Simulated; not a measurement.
# MnSe: the cost of one run

Program: an electronic-structure code. Level of theory: DFT PBE, scalar-relativistic, plane waves, PAW. These are calculated values, not measurements.

1 further run of the same task is left out (it didn't finish).

**1. The system as given**

It takes space group F-43m (No. 216, cubic). The conventional cell has a = 5.820 Å, b = 5.820 Å, c = 5.820 Å, α = 90.00°, β = 90.00°, γ = 90.00°. Around Mn (site symmetry -43m) lie 4 Se at 2.52 Å. Se (site symmetry -43m) is surrounded by 4 Mn at 2.52 Å.

Coordinates:

```
CELL_PARAMETERS angstrom
0.00000 2.91000 2.91000
2.91000 0.00000 2.91000
2.91000 2.91000 0.00000
ATOMIC_POSITIONS crystal
Mn 0.00000 0.00000 0.00000
Se 0.75000 0.75000 0.75000
```

This is candidate A: structure reported for this formula (F-43m, No. 216).

(A quick probe on a coarse mesh, which set the mesh and smearing, is not shown.)

**3. Full relaxation (candidate A)**

The input, input.yaml:

```yaml
crystal:
  lattice:
    - [0.0, 2.91, 2.91]
    - [2.91, 0.0, 2.91]
    - [2.91, 2.91, 0.0]
  atoms:
    - { symbol: Mn, position: [0.0, 0.0, 0.0], spin: 4.61 }
    - { symbol: Se, position: [0.75, 0.75, 0.75] }
basis:
  ecutwfc: 420
kpoints:
  mp_grid: { grid: [16, 16, 16] }
hamiltonian:
  xc: pbe
scf:
  occupations: { method: gaussian, width: 0.1 }
output:
  forces: true
  stress: true
  eigenvalues: true
  populations: true
  write_density: true
  write_potential: true
  elf: true
  volumetric_format: npy
magnetization:
  spin_polarized: true
relax:
  adjacent_minimum: "off"
  f_tol: 0.01
  max_steps: 80
  cell: { stress_tol: 0.05 }
```

Launch:

```sh
$ dft run input.yaml --threads 1 --pin off --max-ram 2560MiB --backend cpu --events-out ev --progress --plain --runs-dir out
```

Q: Estimate wall time and peak memory on 1 thread of Intel Xeon 6975P-C (Granite Rapids), shared host.

About 2.4 min, with a peak of 0.66 GiB.
